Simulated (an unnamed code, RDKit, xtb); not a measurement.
# C5H5Cl2FO: ranking a sample of isomers, part 2 of 2

Which of a sample of isomers of C5H5Cl2FO is the most stable in the gas at 298.15 K, and what are its properties? The sample is small against all isomers, and the most stable one of this formula need not be in it.

xtb, the unnamed code and PySCF; isolated molecules. The steps go on from the part before.

**10. c151a at MP2/def2-TZVPP**

File input.yaml:

```yaml
crystal:
  periodic: [false, false, false]
  atoms:
    - symbol: C
      position_ang: [0.603269, -0.094095, 0.752191]
    - symbol: C
      position_ang: [2.295961, -0.339302, -0.869404]
    - symbol: C
      position_ang: [1.529872, 0.128990, -1.858464]
    - symbol: C
      position_ang: [0.071633, 0.437538, -1.645104]
    - symbol: C
      position_ang: [-0.430419, -0.264444, -0.385515]
    - symbol: Cl
      position_ang: [-2.009117, 0.413272, 0.146686]
    - symbol: Cl
      position_ang: [-0.620218, -2.037510, -0.671347]
    - symbol: F
      position_ang: [0.707888, 1.249959, 1.014260]
    - symbol: O
      position_ang: [1.849549, -0.590573, 0.405366]
    - symbol: H
      position_ang: [0.283594, -0.612611, 1.667265]
    - symbol: H
      position_ang: [3.351324, -0.595430, -0.972484]
    - symbol: H
      position_ang: [1.976149, 0.297655, -2.840037]
    - symbol: H
      position_ang: [-0.545452, 0.128287, -2.501782]
    - symbol: H
      position_ang: [-0.081520, 1.522131, -1.506884]
basis:
  gaussian:
    orbitals: def2-TZVPP
correlation:
  method: mp2
  frozen_orbitals: {F: 1, C: 1, O: 1, Cl: 5, H: 0}
```

Launch:

```
$ dft run input.yaml --threads 4 --pin off --max-ram 7830MiB --events-out events.jsonl --progress --plain --runs-dir runs
```

Log:

```text
Warning: RAYON_NUM_THREADS=4 ignored (pool sized by the plan → 4); use --threads N
Functional definition: HF
  name "HF"
  exchange = exact_x
  correlation = 0
2288 factors; integrals over basis functions are off by at most 8.6e-4 eV
mean field evaluation 1: about -34979.8911 eV, gradient 4.4e1 eV
mean field evaluation 2: about -34980.4436 eV, gradient 4.4e1 eV
mean field evaluation 4: about -34985.2829 eV, gradient 6.1e0 eV
mean field evaluation 8: about -34985.4055 eV, gradient 4.9e-1 eV
mean field evaluation 16: about -34985.4063 eV, gradient 2.8e-6 eV
mean field -34985.40634284 eV, -1285.6899691392 hartree, gradient 2.8e-6 eV, S^2 0.000000; 0 other end points of the search recorded, 0 dependent functions left out
17 core orbitals not correlated: weight in the atoms' cores, before any rotation towards them, 1.000 or more for the frozen orbitals, at most 0.000 for the correlated occupied ones
reference -34985.40634284 eV, -1285.6899691392 hartree; 26, 26 occupied and 328, 328 virtual orbitals, 2288 factors
second order -45.41443267 eV of doubles, -0.00000000 eV of singles
Total energy: -35030.82077551 eV, -1287.3589187567 hartree
```

Run time: 15 s. Hardware: 4 threads of Arm Neoverse V1, shared host; peak memory 1.6 GiB.

**11. c683a at CCSD(T)/def2-SVP**

File input.yaml:

```yaml
crystal:
  periodic: [false, false, false]
  atoms:
    - symbol: C
      position_ang: [-2.209134, -0.068236, 1.354594]
    - symbol: C
      position_ang: [-2.295353, 0.532912, -0.054452]
    - symbol: C
      position_ang: [-1.223814, 1.574023, 0.393948]
    - symbol: C
      position_ang: [-0.032472, 1.759886, -0.526964]
    - symbol: C
      position_ang: [-0.971610, 0.768193, 1.705513]
    - symbol: Cl
      position_ang: [1.211427, 2.803130, 0.249256]
    - symbol: Cl
      position_ang: [-0.547133, 2.490542, -2.088831]
    - symbol: F
      position_ang: [0.544786, 0.568151, -0.801811]
    - symbol: O
      position_ang: [-2.890107, -0.836417, 1.969477]
    - symbol: H
      position_ang: [-1.923506, -0.169807, -0.817869]
    - symbol: H
      position_ang: [-3.278896, 0.912494, -0.368375]
    - symbol: H
      position_ang: [-1.658853, 2.562793, 0.588973]
    - symbol: H
      position_ang: [-1.002442, 1.317106, 2.658263]
    - symbol: H
      position_ang: [-0.051013, 0.163012, 1.671675]
basis:
  gaussian: {orbitals: def2-SVP}
correlation: {method: ccsd_t, frozen_orbitals: {F: 1, C: 1, O: 1, Cl: 5, H: 0}}
```

Launch:

```
$ dft run input.yaml --threads 4 --pin off --max-ram 7830MiB --events-out events.jsonl --progress --plain --runs-dir runs
```

Log, shortened:

```text
Warning: RAYON_NUM_THREADS=4 ignored (pool sized by the plan → 4); use --threads N
[... 2 set-up lines as earlier in the session ...]
[...]
1566 factors; integrals over basis functions are off by at most 1.5e-3 eV
[...]
mean field -34964.85933467 eV, -1284.9348805163 hartree, gradient 1.4e-6 eV, S^2 0.000000; 0 other end points of the search recorded, 0 dependent functions left out
17 core orbitals not correlated: weight in the atoms' cores, before any rotation towards them, 1.000 or more for the frozen orbitals, at most 0.000 for the correlated occupied ones
reference -34964.85933467 eV, -1284.9348805163 hartree; 26, 26 occupied and 116, 116 virtual orbitals, 1566 factors
second order -35.53426544 eV of doubles, -0.00000000 eV of singles
cycle   1  -36.06658893 eV  change   -5.3e-1 eV  update   1.4e-1
[...]
cycle   9  -37.17200643 eV  change   -2.7e-5 eV  update   3.9e-5
perturbative correction -1.18913945 eV, -0.0437000687 hartree
Total energy: -35003.22048055 eV, -1286.3446266253 hartree
```

Run time: 58 s. Hardware: 4 threads of Arm Neoverse V1, shared host; peak memory 1.7 GiB.

**12. The ranking**

Energies in kcal/mol from c151a; G adds the thermal terms to the CCSD(T)/def2-SVP + MP2/def2-TZVPP - MP2/def2-SVP energy. The columns left of the relaxed level are at the tight-binding geometries.

| label | SMILES | spin | GFN2-xTB | HF/STO-3G | r2SCAN-D4/def2-SVP | B3LYP/def2-SVP | HF/def2-SVP | MP2/def2-SVP | CCSD(T)/def2-SVP + MP2/def2-TZVPP - MP2/def2-SVP | G | share at equilibrium | T1 |
| --- | --- | --- | --- | --- | --- | --- | --- | --- | --- | --- | --- | --- |
| c151a | F[C@@H]1OC=CCC1(Cl)Cl | singlet | 0.0 | 0.0 | 0.0 | 0.0 | 0.0 | 0.0 | 0.0 | 0.0 | 100.0 % | 0.011 |
| c683a | O=C1CC(C(F)(Cl)Cl)C1 | singlet | 10.8 | 4.2 | 4.7 | 3.9 | 6.6 | 3.7 | 6.6 | 5.0 | < 0.1 % | 0.012 |
| c090c | O=C1CC(F)(C(Cl)Cl)C1 | singlet | 12.7 | 8.6 | 8.1 | 6.4 | 7.2 | 7.2 | 7.7 | 6.0 | < 0.1 % | 0.012 |
| c408c | O=C=CCC(Cl)(Cl)CF | singlet | 19.9 | 37.0 | 11.0 | 7.8 | 8.8 | 6.9 | 9.9 | 6.6 | < 0.1 % | 0.013 |
| c395b | O=C1[C@@H](F)[C@H](Cl)[C@@H]1CCl | singlet | 18.2 | 7.9 | 14.2 | 10.6 | 10.5 | 11.9 | 11.8 | 10.3 | < 0.1 % | 0.012 |

Lowest found: c151a, `F[C@@H]1OC=CCC1(Cl)Cl`, a singlet. Bond lengths: C2–C3 1.336 Å, C3–C4 1.506 Å, C1–C5 1.547 Å, C4–C5 1.527 Å, C5–Cl6 1.799 Å, C5–Cl7 1.806 Å, C1–F8 1.373 Å, C1–O9 1.386 Å, C2–O9 1.374 Å, C1–H10 1.099 Å, C2–H11 1.091 Å, C3–H12 1.091 Å, C4–H13 1.100 Å, C4–H14 1.104 Å. Some angles: C2–C3–C4 121.5°, C3–C2–O9 124.4°, C3–C4–C5 109.9°, C1–C5–C4 109.7°, C1–C5–Cl6 109.1°, C1–C5–Cl7 107.1°, C4–C5–Cl6 111.1°, C4–C5–Cl7 110.8°, Cl6–C5–Cl7 108.9°, C5–C1–F8 107.4°.

```xyz
14

C     0.6033   -0.0941    0.7522
C     2.2960   -0.3393   -0.8694
C     1.5299    0.1290   -1.8585
C     0.0716    0.4375   -1.6451
C    -0.4304   -0.2644   -0.3855
Cl   -2.0091    0.4133    0.1467
Cl   -0.6202   -2.0375   -0.6713
F     0.7079    1.2500    1.0143
O     1.8495   -0.5906    0.4054
H     0.2836   -0.6126    1.6673
H     3.3513   -0.5954   -0.9725
H     1.9761    0.2977   -2.8400
H    -0.5455    0.1283   -2.5018
H    -0.0815    1.5221   -1.5069
```

**13. Summary of results**

This closing draws on all 2 parts.

| quantity | value |
| --- | --- |
| lowest structure found | F[C@@H]1OC=CCC1(Cl)Cl, singlet |
| next finalist | O=C1CC(C(F)(Cl)Cl)C1, singlet, 5.0 kcal/mol higher in G |
| share at equilibrium, among the finalists | 100.0 % |
| funnel | 30 starts, 28 minima at GFN2-xTB, 16 screening runs, 6 relaxed, 5 ranked |

**Reading.** The search ends on `F[C@@H]1OC=CCC1(Cl)Cl`. The margin of 5.0 kcal/mol over the next finalist is beyond the usual error of the last level; it says nothing of structures that weren't ranked. GFN2-xTB, HF/STO-3G, r2SCAN-D4/def2-SVP, B3LYP/def2-SVP, HF/def2-SVP and MP2/def2-SVP already put its bonding pattern lowest among the structures in one piece. 6 minima inside the window were never screened. Lowest found is not proven lowest: the search is finite, and each finalist counts with one conformer. Only 9 drawn patterns were tried, so whole families of isomers are missing, and the result ranks this sample alone.
